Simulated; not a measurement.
# InW2: one candidate structure, part 2 of 3

Aim: relax InW2 from this start, Cu2Sb type (P4/nmm, No. 129), and see where it ends.

DFT PBE, scalar-relativistic, plane waves, PAW. The steps go on from the part before.

## (3) Rough relaxation on the coarse mesh

Contents of input.yaml:

```yaml
crystal:
  lattice:
    - [4.0857555004, 0.0, 0.0]
    - [0.0, 4.0857555004, 0.0]
    - [0.0, 0.0, 6.2340522928]
  atoms:
    - { symbol: In, position: [0.0, 0.5, 0.7] }
    - { symbol: In, position: [0.5, 0.0, 0.3] }
    - { symbol: W, position: [0.0, 0.0, 0.0] }
    - { symbol: W, position: [0.5, 0.5, 0.0] }
    - { symbol: W, position: [0.0, 0.5, 0.27] }
    - { symbol: W, position: [0.5, 0.0, 0.73] }
basis:
  ecutwfc: 420
kpoints:
  mp_grid: { grid: [4, 4, 4] }
hamiltonian:
  xc: pbe
scf:
  occupations: { method: gaussian, width: 0.1 }
  lower_state_search: "off"
output:
  forces: true
  stress: true
  eigenvalues: true
relax:
  adjacent_minimum: "off"
  f_tol: 0.04
  max_steps: 70
  cell: { stress_tol: 0.4 }
```

Command:

```
> dft run input.yaml --threads 1 --pin off --max-ram 2560MiB --backend cpu --events-out ev --progress --plain --runs-dir out
```

The log of the run:

```text
Warning: RAYON_NUM_THREADS=1 ignored (pool sized by the plan → 1); use --threads N
Engine: dft, x86_64-unknown-linux-gnu
Pseudopotentials: kind: paw
Pseudopotential: In, paw, valence charge 13, recommended cutoff 420 eV (normal), In.paw
Pseudopotential: W, paw, valence charge 14, recommended cutoff 420 eV (normal), W.paw
Functional definition: PBE
  parameter kappa = 0.804
  parameter beta = 0.06672455060314922
  exchange = pbe_x(kappa = kappa, mu = beta*pi^2/3)
  correlation = pbe_c(beta = beta)
Crystal: 6 atoms, lattice volume = 104.068 Å³
Basis set: ecut = 420 eV, 2013 PW (Γ), exchange–correlation on 60×60×90 points (8 copies of the dense FFT grid, shifted against one another)
Bands: 50, of which v1, the nominal top of the filled ones, is band 41 counted from 1 (40 counted from 0)
Symmetry: 16 space group operations
Space group: P4/nmm (ITA 129), of the structure as read, at distance tolerance 4.7e-5 Å
k-points: 18 of 64
Non-local potential: In, projectors of the file, l = 0: 2, l = 1: 2, l = 2: 2, l = 3: 2
Non-local potential: W, projectors of the file, l = 0: 3, l = 1: 2, l = 2: 2, l = 3: 1
PAW form: soft (Blöchl's): semilocal exchange-correlation on the pseudo side does not see the compensation charge
PAW one-centre angular grid: In, 590 points (default); XC on 64 Gauss nodes
PAW one-centre angular grid: W, 590 points (default); XC on 64 Gauss nodes
Initial density: superposition of atomic densities (neutral atoms: chi_scale 0, normalization atom), corrected by the library's trained network
Initial wavefunctions: pseudopotential atomic-orbital guess
Functional: x = pbe(κ = 0.804, μ = 0.2195149727645171), c = pbe(β = 0.06672455060314922)
SCF iter   1: F=—  HF=-52730.239792 eV  |F-HF|=—  |Δ(HF+E_count)|=         —  Δρ=9.39e-3  dr2=5.30e-2  ethr=1.77e-3  ⟨swp⟩=5.9  Hψ=3518  notcnv=0
preconditioner: auto → Kerker (q_TF=auto, 2.622 Å⁻¹)  [metal: Δε(μ)=0.018 eV  Ē_g=9.912 eV  σ=0.100 eV  W_gap=0.10  n_scr=36 (ndim 8)  ℏωp=25.7 eV  f_vac=0.000  D(μ)=2.55/eV (n_scr^D=16)]
SCF iter   2: F=—  HF=-52730.231858 eV  |F-HF|=—  |Δ(HF+E_count)|=   7.93e-3  Δρ=5.35e-3  dr2=1.96e-2  ethr=6.47e-5  ⟨swp⟩=1.1  Hψ=1045  notcnv=0
SCF iter   3: F=—  HF=-52730.228124 eV  |F-HF|=—  |Δ(HF+E_count)|=   3.73e-3  Δρ=5.60e-4  dr2=8.35e-4  ethr=2.39e-5  ⟨swp⟩=2.0  Hψ=1062  notcnv=0
SCF iter   4: F=—  HF=-52730.228014 eV  |F-HF|=—  |Δ(HF+E_count)|=   1.09e-4  Δρ=1.39e-4  dr2=4.76e-5  ethr=1.02e-6  ⟨swp⟩=2.0  Hψ=1108  notcnv=0
SCF iter   5: F=—  HF=-52730.228015 eV  |F-HF|=—  |Δ(HF+E_count)|=   2.00e-7  Δρ=5.13e-5  dr2=5.08e-6  ethr=5.81e-8  ⟨swp⟩=2.0  Hψ=1105  notcnv=0
SCF iter   6: F=—  HF=-52730.228014 eV  |F-HF|=—  |Δ(HF+E_count)|=   3.07e-7  Δρ=1.47e-5  dr2=3.56e-7  ethr=6.19e-9  ⟨swp⟩=2.1  Hψ=1139  notcnv=0
SCF iter   7: F=-52730.228014 eV  HF=-52730.228014 eV  |F-HF|=3.21e-9  |Δ(HF+E_count)|=   1.05e-8  Δρ=5.17e-6  dr2=2.17e-8  ethr=1.22e-10  ⟨swp⟩=9.4  Hψ=3758  notcnv=0
SCF 1 converged in 7 iterations: F = -52730.228014 eV  dr2 = 2.17e-8
relax step   1: F+E_penalty+E_count = -52730.22801432 eV  Δ(F+E_penalty+E_count) = +0.000e0 eV  max|allowed force component| = 1.569e0 eV/Å  Δτ_max = 0.0000 Å  P = +24.328 GPa  Ω = 104.068 Å³  (7 SCF iters, dr2 threshold 1.00e-7 eV, accepted)
Crystal: 6 atoms, lattice volume = 117.146 Å³
Basis set: ecut = 420 eV, 2253 PW (Γ), exchange–correlation on 60×60×90 points (8 copies of the dense FFT grid, shifted against one another)
Initial density: handed on by an earlier stage of this run
Initial wavefunctions: those handed on with the density
iter 1 solved again at ethr=1.12e-3 eV; its pass at ethr=3.10e-3 eV (dr2=9.14e-1 eV) is discarded
SCF iter   1: F=—  HF=-52731.609399 eV  |F-HF|=—  |Δ(HF+E_count)|=         —  Δρ=1.45e-2  dr2=9.14e-1  ethr=1.12e-3  ⟨swp⟩=1.0  Hψ=4647  notcnv=0
preconditioner: auto → Kerker (q_TF=auto, 2.571 Å⁻¹)  [metal: Δε(μ)=0.068 eV  Ē_g=9.529 eV  σ=0.100 eV  W_gap=0.34  n_scr=36 (ndim 8)  ℏωp=24.3 eV  f_vac=0.000  D(μ)=2.83/eV (n_scr^D=16)]
SCF iter   2: F=—  HF=-52731.542031 eV  |F-HF|=—  |Δ(HF+E_count)|=   6.74e-2  Δρ=7.63e-3  dr2=2.99e-1  ethr=1.11e-3  ⟨swp⟩=1.2  Hψ=903  notcnv=0
SCF iter   3: F=—  HF=-52731.508023 eV  |F-HF|=—  |Δ(HF+E_count)|=   3.40e-2  Δρ=1.51e-3  dr2=9.51e-3  ethr=3.64e-4  ⟨swp⟩=2.1  Hψ=1087  notcnv=0
SCF iter   4: F=—  HF=-52731.506451 eV  |F-HF|=—  |Δ(HF+E_count)|=   1.57e-3  Δρ=5.09e-4  dr2=6.76e-4  ethr=1.16e-5  ⟨swp⟩=2.0  Hψ=1175  notcnv=0
SCF iter   5: F=—  HF=-52731.506349 eV  |F-HF|=—  |Δ(HF+E_count)|=   1.03e-4  Δρ=1.95e-4  dr2=7.52e-5  ethr=8.24e-7  ⟨swp⟩=2.0  Hψ=1296  notcnv=0
SCF iter   6: F=—  HF=-52731.506303 eV  |F-HF|=—  |Δ(HF+E_count)|=   4.52e-5  Δρ=5.20e-5  dr2=4.73e-6  ethr=9.17e-8  ⟨swp⟩=2.2  Hψ=1227  notcnv=0
SCF iter   7: F=-52731.506304 eV  HF=-52731.506304 eV  |F-HF|=5.82e-8  |Δ(HF+E_count)|=   5.71e-7  Δρ=1.52e-5  dr2=3.12e-7  ethr=7.32e-10  ⟨swp⟩=7.6  Hψ=3944  notcnv=0
SCF 2 converged in 7 iterations: F = -52731.506304 eV  dr2 = 3.12e-7
relax step   2: F+E_penalty+E_count = -52731.50630393 eV  Δ(F+E_penalty+E_count) = -1.278e0 eV  max|allowed force component| = 1.745e0 eV/Å  Δτ_max = 0.0893 Å  P = -0.449 GPa  Ω = 117.146 Å³  energy of the carried Pulay correction = -6.020e-3 eV  (7 SCF iters, dr2 threshold 6.00e-7 eV, accepted)
Crystal: 6 atoms, lattice volume = 119.355 Å³
Basis set: ecut = 420 eV, 2295 PW (Γ), exchange–correlation on 60×60×90 points (8 copies of the dense FFT grid, shifted against one another)
iter 1 solved again at ethr=1.08e-4 eV; its pass at ethr=3.10e-3 eV (dr2=8.88e-2 eV) is discarded
SCF iter   1: F=—  HF=-52731.828777 eV  |F-HF|=—  |Δ(HF+E_count)|=         —  Δρ=1.03e-2  dr2=8.90e-2  ethr=1.08e-4  ⟨swp⟩=1.0  Hψ=4236  notcnv=0
preconditioner: auto → Resta (q_TF=auto, 2.563 Å⁻¹)  ε∞=7.5  [insulator: Δε(μ)=0.122 eV  Ē_g=9.420 eV  σ=0.100 eV  W_gap=0.58  n_scr=36 (ndim 8)  ℏωp=24.0 eV  f_vac=0.000  D(μ)=2.86/eV (n_scr^D=16)  ε∞_Penn≈7.5]
SCF iter   2: F=—  HF=-52731.815239 eV  |F-HF|=—  |Δ(HF+E_count)|=   1.35e-2  Δρ=5.52e-3  dr2=2.08e-2  ethr=1.08e-4  ⟨swp⟩=1.5  Hψ=1122  notcnv=0
SCF iter   3: F=—  HF=-52731.812643 eV  |F-HF|=—  |Δ(HF+E_count)|=   2.60e-3  Δρ=8.91e-4  dr2=7.04e-4  ethr=2.54e-5  ⟨swp⟩=2.3  Hψ=1407  notcnv=0
SCF iter   4: F=—  HF=-52731.812647 eV  |F-HF|=—  |Δ(HF+E_count)|=   3.70e-6  Δρ=1.18e-4  dr2=1.67e-5  ethr=8.59e-7  ⟨swp⟩=2.3  Hψ=1461  notcnv=0
SCF iter   5: F=—  HF=-52731.812573 eV  |F-HF|=—  |Δ(HF+E_count)|=   7.34e-5  Δρ=3.30e-5  dr2=1.20e-6  ethr=2.04e-8  ⟨swp⟩=2.0  Hψ=1329  notcnv=0
SCF iter   6: F=-52731.812573 eV  HF=-52731.812573 eV  |F-HF|=1.83e-8  |Δ(HF+E_count)|=   1.51e-8  Δρ=7.85e-6  dr2=8.97e-8  ethr=7.32e-10  ⟨swp⟩=6.0  Hψ=3373  notcnv=0
SCF 3 converged in 6 iterations: F = -52731.812573 eV  dr2 = 8.97e-8
relax step   3: F+E_penalty+E_count = -52731.81257317 eV  Δ(F+E_penalty+E_count) = -3.063e-1 eV  max|allowed force component| = 8.002e-1 eV/Å  Δτ_max = 0.0964 Å  P = -0.477 GPa  Ω = 119.355 Å³  energy of the carried Pulay correction = -6.968e-3 eV  (6 SCF iters, dr2 threshold 6.00e-7 eV, accepted)
Crystal: 6 atoms, lattice volume = 120.964 Å³
Basis set: ecut = 420 eV, 2335 PW (Γ), exchange–correlation on 60×60×90 points (8 copies of the dense FFT grid, shifted against one another)
iter 1 solved again at ethr=5.47e-5 eV; its pass at ethr=3.10e-3 eV (dr2=4.48e-2 eV) is discarded
SCF iter   1: F=—  HF=-52731.859748 eV  |F-HF|=—  |Δ(HF+E_count)|=         —  Δρ=7.80e-3  dr2=4.53e-2  ethr=5.47e-5  ⟨swp⟩=1.0  Hψ=3997  notcnv=0
preconditioner: auto → Kerker (q_TF=auto, 2.557 Å⁻¹)  [metal: Δε(μ)=0.122 eV  Ē_g=9.482 eV  σ=0.100 eV  W_gap=0.48  n_scr=36 (ndim 8)  ℏωp=23.9 eV  f_vac=0.000  D(μ)=2.18/eV (n_scr^D=14)]
SCF iter   2: F=—  HF=-52731.853885 eV  |F-HF|=—  |Δ(HF+E_count)|=   5.86e-3  Δρ=4.41e-3  dr2=1.65e-2  ethr=5.47e-5  ⟨swp⟩=1.0  Hψ=900  notcnv=0
SCF iter   3: F=—  HF=-52731.851575 eV  |F-HF|=—  |Δ(HF+E_count)|=   2.31e-3  Δρ=4.73e-4  dr2=2.87e-4  ethr=2.02e-5  ⟨swp⟩=2.6  Hψ=1433  notcnv=0
SCF iter   4: F=—  HF=-52731.851486 eV  |F-HF|=—  |Δ(HF+E_count)|=   8.87e-5  Δρ=1.10e-4  dr2=2.15e-5  ethr=3.50e-7  ⟨swp⟩=2.4  Hψ=1579  notcnv=0
SCF iter   5: F=—  HF=-52731.851483 eV  |F-HF|=—  |Δ(HF+E_count)|=   2.79e-6  Δρ=3.04e-5  dr2=1.56e-6  ethr=2.62e-8  ⟨swp⟩=2.0  Hψ=1322  notcnv=0
SCF iter   6: F=-52731.851483 eV  HF=-52731.851483 eV  |F-HF|=7.01e-8  |Δ(HF+E_count)|=   2.50e-7  Δρ=7.44e-6  dr2=1.35e-7  ethr=7.32e-10  ⟨swp⟩=6.0  Hψ=3349  notcnv=0
SCF 4 converged in 6 iterations: F = -52731.851483 eV  dr2 = 1.35e-7
relax step   4: F+E_penalty+E_count = -52731.85148313 eV  Δ(F+E_penalty+E_count) = -3.891e-2 eV  max|allowed force component| = 4.103e-1 eV/Å  Δτ_max = 0.0754 Å  P = +0.487 GPa  Ω = 120.964 Å³  energy of the carried Pulay correction = -7.646e-3 eV  (6 SCF iters, dr2 threshold 6.00e-7 eV, accepted)
Crystal: 6 atoms, lattice volume = 119.860 Å³
Basis set: ecut = 420 eV, 2299 PW (Γ), exchange–correlation on 60×60×90 points (8 copies of the dense FFT grid, shifted against one another)
iter 1 solved again at ethr=6.47e-5 eV; its pass at ethr=3.10e-3 eV (dr2=5.30e-2 eV) is discarded
SCF iter   1: F=—  HF=-52731.862665 eV  |F-HF|=—  |Δ(HF+E_count)|=         —  Δρ=4.63e-3  dr2=5.29e-2  ethr=6.47e-5  ⟨swp⟩=1.0  Hψ=4309  notcnv=0
preconditioner: auto → Kerker (q_TF=auto, 2.561 Å⁻¹)  [metal: Δε(μ)=0.035 eV  Ē_g=9.505 eV  σ=0.100 eV  W_gap=0.19  n_scr=36 (ndim 8)  ℏωp=24.0 eV  f_vac=0.000  D(μ)=2.34/eV (n_scr^D=16)]
SCF iter   2: F=—  HF=-52731.858844 eV  |F-HF|=—  |Δ(HF+E_count)|=   3.82e-3  Δρ=2.59e-3  dr2=1.78e-2  ethr=6.45e-5  ⟨swp⟩=1.0  Hψ=900  notcnv=0
SCF iter   3: F=—  HF=-52731.856823 eV  |F-HF|=—  |Δ(HF+E_count)|=   2.02e-3  Δρ=2.95e-4  dr2=2.53e-4  ethr=2.17e-5  ⟨swp⟩=1.8  Hψ=951  notcnv=0
SCF iter   4: F=—  HF=-52731.856745 eV  |F-HF|=—  |Δ(HF+E_count)|=   7.84e-5  Δρ=8.46e-5  dr2=1.95e-5  ethr=3.09e-7  ⟨swp⟩=2.0  Hψ=1153  notcnv=0
SCF iter   5: F=—  HF=-52731.856742 eV  |F-HF|=—  |Δ(HF+E_count)|=   2.79e-6  Δρ=2.69e-5  dr2=1.36e-6  ethr=2.38e-8  ⟨swp⟩=2.0  Hψ=1162  notcnv=0
SCF iter   6: F=-52731.856742 eV  HF=-52731.856742 eV  |F-HF|=4.06e-8  |Δ(HF+E_count)|=   2.81e-8  Δρ=1.01e-5  dr2=1.93e-7  ethr=7.32e-10  ⟨swp⟩=5.8  Hψ=3476  notcnv=0
SCF 5 converged in 6 iterations: F = -52731.856742 eV  dr2 = 1.93e-7
relax step   5: F+E_penalty+E_count = -52731.85674178 eV  Δ(F+E_penalty+E_count) = -5.259e-3 eV  max|allowed force component| = 1.130e-1 eV/Å  Δτ_max = 0.0315 Å  P = +0.522 GPa  Ω = 119.860 Å³  energy of the carried Pulay correction = -7.182e-3 eV  (6 SCF iters, dr2 threshold 6.00e-7 eV, accepted)
Crystal: 6 atoms, lattice volume = 120.572 Å³
Basis set: ecut = 420 eV, 2319 PW (Γ), exchange–correlation on 60×60×90 points (8 copies of the dense FFT grid, shifted against one another)
iter 1 solved again at ethr=1.56e-5 eV; its pass at ethr=3.10e-3 eV (dr2=1.28e-2 eV) is discarded
SCF iter   1: F=—  HF=-52731.865213 eV  |F-HF|=—  |Δ(HF+E_count)|=         —  Δρ=2.04e-3  dr2=1.28e-2  ethr=1.56e-5  ⟨swp⟩=1.4  Hψ=3927  notcnv=0
preconditioner: auto → Resta (q_TF=auto, 2.559 Å⁻¹)  ε∞=7.4  [insulator: Δε(μ)=0.118 eV  Ē_g=9.474 eV  σ=0.100 eV  W_gap=0.50  n_scr=36 (ndim 8)  ℏωp=23.9 eV  f_vac=0.000  D(μ)=2.22/eV (n_scr^D=14)  ε∞_Penn≈7.4]
SCF iter   2: F=—  HF=-52731.864172 eV  |F-HF|=—  |Δ(HF+E_count)|=   1.04e-3  Δρ=9.93e-4  dr2=2.42e-3  ethr=1.56e-5  ⟨swp⟩=1.1  Hψ=904  notcnv=0
SCF iter   3: F=—  HF=-52731.863903 eV  |F-HF|=—  |Δ(HF+E_count)|=   2.69e-4  Δρ=1.53e-4  dr2=2.97e-5  ethr=2.95e-6  ⟨swp⟩=1.5  Hψ=923  notcnv=0
SCF iter   4: F=—  HF=-52731.863854 eV  |F-HF|=—  |Δ(HF+E_count)|=   4.91e-5  Δρ=2.62e-5  dr2=1.05e-6  ethr=3.62e-8  ⟨swp⟩=2.0  Hψ=1149  notcnv=0
iter 5 did not close the SCF: its close was put off for the readings that it lacked (scf_convergence_deferred on its scf_iter line)
SCF iter   5: F=-52731.863854 eV  HF=-52731.863854 eV  |F-HF|=3.33e-8  |Δ(HF+E_count)|=   4.68e-8  Δρ=6.96e-6  dr2=7.41e-8  ethr=1.29e-9  ⟨swp⟩=2.1  Hψ=1311  notcnv=0
SCF iter   6: F=-52731.863854 eV  HF=-52731.863854 eV  |F-HF|=2.04e-10  |Δ(HF+E_count)|=   3.78e-9  Δρ=1.75e-6  dr2=5.24e-9  ethr=9.04e-11  ⟨swp⟩=2.3  Hψ=2789  notcnv=0
SCF 6 converged in 6 iterations: F = -52731.863854 eV  dr2 = 5.24e-9
relax step   6: F+E_penalty+E_count = -52731.86385403 eV  Δ(F+E_penalty+E_count) = -7.112e-3 eV  max|allowed force component| = 1.149e-2 eV/Å  Δτ_max = 0.0088 Å  P = -0.025 GPa  Ω = 120.572 Å³  energy of the carried Pulay correction = -7.482e-3 eV  (6 SCF iters, dr2 threshold 6.00e-7 eV, accepted)
Initial wavefunctions: pseudopotential atomic-orbital guess (no wavefunctions were taken with the density)
iter 1 solved again at ethr=6.35e-8 eV; its pass at ethr=3.10e-3 eV (dr2=5.20e-5 eV) is discarded
SCF iter   1: F=—  HF=-52731.869595 eV  |F-HF|=—  |Δ(HF+E_count)|=         —  Δρ=3.88e-4  dr2=1.64e-5  ethr=6.35e-8  ⟨swp⟩=3.4  Hψ=5640  notcnv=0
preconditioner: auto → Resta (q_TF=auto, 2.559 Å⁻¹)  ε∞=7.4  [insulator: Δε(μ)=0.113 eV  Ē_g=9.478 eV  σ=0.100 eV  W_gap=0.50  n_scr=36 (ndim 8)  ℏωp=23.9 eV  f_vac=0.000  D(μ)=2.32/eV (n_scr^D=14)  ε∞_Penn≈7.4]
SCF iter   2: F=—  HF=-52731.869745 eV  |F-HF|=—  |Δ(HF+E_count)|=   1.50e-4  Δρ=1.98e-4  dr2=4.05e-6  ethr=2.00e-8  ⟨swp⟩=2.0  Hψ=1080  notcnv=0
SCF iter   3: F=—  HF=-52731.869811 eV  |F-HF|=—  |Δ(HF+E_count)|=   6.66e-5  Δρ=2.34e-5  dr2=9.11e-8  ethr=4.94e-9  ⟨swp⟩=3.0  Hψ=1682  notcnv=0
iter 4 did not close the SCF: its close was put off for the readings that it lacked (scf_convergence_deferred on its scf_iter line)
SCF iter   4: F=-52731.869812 eV  HF=-52731.869812 eV  |F-HF|=4.33e-9  |Δ(HF+E_count)|=   6.54e-7  Δρ=2.18e-6  dr2=2.21e-9  ethr=1.11e-10  ⟨swp⟩=2.6  Hψ=1494  notcnv=0
iter 5 did not close the SCF: its close was put off for the readings that it lacked (scf_convergence_deferred on its scf_iter line)
SCF iter   5: F=-52731.869812 eV  HF=-52731.869812 eV  |F-HF|=0.00e0  |Δ(HF+E_count)|=   4.56e-9  Δρ=2.25e-7  dr2=6.17e-11  ethr=2.69e-12  ⟨swp⟩=2.2  Hψ=1398  notcnv=0
SCF iter   6: F=-52731.869812 eV  HF=-52731.869812 eV  |F-HF|=1.46e-11  |Δ(HF+E_count)|=    0.00e0  Δρ=5.45e-8  dr2=6.23e-12  ethr=1.00e-12  ⟨swp⟩=2.1  Hψ=2119  notcnv=0
SCF 7 converged in 6 iterations: F = -52731.869812 eV  dr2 = 6.23e-12
relax step   7: F+E_penalty+E_count = -52731.86981209 eV  Δ(F+E_penalty+E_count) = -5.958e-3 eV  max|allowed force component| = 1.243e-2 eV/Å  Δτ_max = 0.0000 Å  P = -0.051 GPa  Ω = 120.572 Å³  stress off target by 7.80e-2 GPa  SCF on the basis re-selected at this cell (its energy is not comparable with the rows above)  (6 SCF iters)
basis re-selected at this cell: Δ(F+E_penalty+E_count) = -5.958e-3 eV, ΔP = -0.026 GPa vs the last step (what re-selecting the basis moved, of the pressure what is left beyond the Pulay correction that the steps carried, after the strain that the cell walked since its last selection, with what the two solves' SCF thresholds leave and, on support functions, any second-order correction that the steps lacked; it is no measure of the basis error at this ecutwfc). This SCF's stress stands 7.80e-2 GPa from its target on what of the cell is left free (relax.cell.stress_tol is 4.00e-1 GPa) and its largest allowed force component is 1.24e-2 eV/Å (relax.f_tol is 4.00e-2 eV/Å): within both
SCF converged after 6 iterations
Free energy (F): -52731.869812 eV
Harris-Foulkes:  -52731.869812 eV  (|F-HF|=1.46e-11)
Internal energy: -52731.858224 eV  (E = F + TS)
E sigma→0 (E₀):  -52731.864018 eV
Entropy (-TS):   -0.011588 eV (-1.931 meV/atom)
Fermi energy:    15.864134 eV
--- Per-component energies (eV) ---
  E_band       = -568.181469
  E_kinetic    = 2281.812511
  E_local      = -5789.393336  (includes V_loc(G=0)·N_el)
  E_nonlocal   = 741.510527
  E_hartree    = 2227.005243
  E_xc         = -1495.100892
  E_vxc        = -1149.699405  (∫ρ·V_xc dr)
  E_paw        = -42560.012257  (= ΣΔE_a)
  E_vpaw       = -1106.421950  (= ΣTr[D̂ρ^β])
  E_aug_tail   = -0.000182  (compensation charges beyond the density's cutoff)
  E_ewald      = -8137.679839
  E_smearing   = -0.011588  (= −TS)
  E_closure    = 0.000000  (closes the sum)
  Σ components = -52731.869812   (vs F -52731.869812, Δ=0.00e0)
--- Forces (eV/Å), atoms counted from 1 ---
  atom   1  In     0.00000000     0.00000000    -0.00566670
  atom   2  In     0.00000000     0.00000000     0.00566670
  atom   3  W      0.00000000     0.00000000    -0.00000000
  atom   4  W      0.00000000     0.00000000    -0.00000000
  atom   5  W      0.00000000     0.00000000    -0.01243221
  atom   6  W      0.00000000     0.00000000     0.01243221
  max |Σ_I F_I| component: 2.78e-17 eV/Å
--- Stress (GPa, compression-positive) ---
       -0.077959       0.000000       0.000000
        0.000000      -0.077959       0.000000
        0.000000       0.000000       0.003513
  P = ⅓ Tr σ = -0.0508 GPa (-0.508 kbar)
--- Band table (eV; the first three rows and the last of 18) ---
  k-point 0: bands = ["-57.7972", "-57.7088", "-57.6228", "-57.5708", "-22.4951", "-22.4951", "-22.3647", "-22.1699", "-22.1699", "-22.0070", "-21.9657", "-21.6735", "-21.5671", "-21.5671", "-21.5577", "-21.5577", "1.5864", "1.6203", "1.6332", "1.6473", "1.6516", "1.6516", "1.6877", "1.7026", "1.7161", "1.7161", "6.7349", "9.5824", "10.9287", "12.0310", "12.1424", "12.8141", "12.9912", "13.1112", "13.1112", "14.4593", "14.4593", "14.7091", "16.0169", "16.5321", "16.5321", "16.6314", "17.0366", "17.0366", "17.7851", "17.7851", "17.8973", "18.7938", "19.0690", "19.3296"]
  k-point 1: bands = ["-57.7972", "-57.7088", "-57.6228", "-57.5708", "-22.4951", "-22.4951", "-22.3648", "-22.1701", "-22.1701", "-22.0070", "-21.9648", "-21.6745", "-21.5669", "-21.5669", "-21.5578", "-21.5578", "1.5927", "1.6219", "1.6398", "1.6468", "1.6468", "1.6527", "1.6860", "1.6963", "1.7204", "1.7204", "6.9890", "8.9379", "10.9067", "11.7941", "12.1429", "12.8599", "13.1516", "13.1516", "13.9037", "14.5969", "14.5969", "14.6154", "15.8495", "15.8495", "15.9894", "16.5198", "17.0883", "17.0883", "17.9447", "18.4558", "18.4558", "18.5339", "18.7243", "19.6423"]
  k-point 2: bands = ["-57.7972", "-57.7088", "-57.6228", "-57.5708", "-22.4950", "-22.4950", "-22.3648", "-22.1702", "-22.1702", "-22.0070", "-21.9639", "-21.6755", "-21.5667", "-21.5667", "-21.5579", "-21.5579", "1.5991", "1.6236", "1.6426", "1.6426", "1.6484", "1.6580", "1.6843", "1.6879", "1.7242", "1.7242", "7.5216", "8.0797", "11.1075", "11.4425", "12.1434", "12.9101", "13.1947", "13.1947", "14.5182", "14.7322", "14.8673", "14.8673", "15.2935", "15.2935", "15.9630", "16.3828", "16.9953", "16.9953", "17.9911", "18.6681", "18.7029", "19.1202", "19.1202", "19.6269"]
  k-point 17: bands = ["-57.7275", "-57.7275", "-57.6227", "-57.6227", "-22.5578", "-22.5578", "-22.4365", "-22.4365", "-21.9105", "-21.9105", "-21.7935", "-21.7935", "-21.6016", "-21.6016", "-21.5012", "-21.5012", "1.6097", "1.6097", "1.6315", "1.6315", "1.6726", "1.6726", "1.7089", "1.7089", "1.7499", "1.7499", "9.7666", "9.7666", "11.2715", "11.2715", "12.8510", "12.8510", "13.1925", "13.1925", "13.8553", "13.8553", "14.0127", "14.0127", "14.7364", "14.7364", "15.1270", "15.1270", "17.2032", "17.2032", "17.2644", "17.2644", "18.4162", "18.4162", "18.7466", "18.7466"]
--- Relaxed structure (6 steps of the walk, 6 accepted, 1 SCFs on fresh bases) ---
  F+E_penalty+E_count = -52731.86981209 eV   max|allowed force component| = 1.243e-2 eV/Å   (the final SCF, on the basis selected at the relaxed cell)
  cell:  # Å, volume = 120.5721 Å³
    - [4.243805458932123, 3.2621886675529883e-33, 0.0]
    - [3.2621886675529883e-33, 4.243805458932123, 0.0]
    - [0.0, 0.0, 6.694774290533885]
  atoms:
    - { symbol: In, position: [1.3257469684759196e-35, 0.5, 0.66799120075614] }
    - { symbol: In, position: [0.5, 2.455086978659063e-37, 0.3320087992438599] }
    - { symbol: W, position: [-2.946104374390926e-35, 1.718560885061373e-36, 3.710210511559381e-19] }
    - { symbol: W, position: [0.5, 0.5, 3.710210511559381e-19] }
    - { symbol: W, position: [1.4730521871954634e-35, 0.5, 0.2332020819259043] }
    - { symbol: W, position: [0.5, -4.1736478637204925e-36, 0.7667979180740957] }
```

Run time: 32 s. Hardware: 1 thread of AMD EPYC 7B13 (Zen 3), shared host; peak memory 0.49 GiB.

Relaxation path:

```
step  E - E(step 1) (eV/cell)  largest force component (eV/Å)  pressure (GPa)  volume (Å³)
   1                   0.0000                          1.5691           24.33       104.07
   2                  -1.2783                          1.7454           -0.45       117.15
   3                  -1.5846                          0.8002           -0.48       119.36
   4                  -1.6235                          0.4103            0.49       120.96
   5                  -1.6287                          0.1130            0.52       119.86
   6                  -1.6358                          0.0115           -0.02       120.57
   7                  -1.6418                          0.0124           -0.05       120.57
```

Step 1 is the start. Step 7 repeats the geometry before it on a plane-wave basis chosen anew for that cell, so its energy need not be comparable with the rows above.

|  | before | after | change |
| --- | --- | --- | --- |
| a (Å) | 4.086 | 4.244 | +3.9 % |
| b (Å) | 4.086 | 4.244 | +3.9 % |
| c (Å) | 6.234 | 6.695 | +7.4 % |
| volume (Å³/atom) | 17.34 | 20.10 | +15.9 % |
| shortest distance (Å) | 2.647 | 2.634 | -0.5 % |
| space group (0.01 Å) | P4/nmm | P4/nmm | same |

The run keeps the 16 symmetry operations of the start, so it could not have lowered the symmetry.

(Continued in part 3 of 3.)
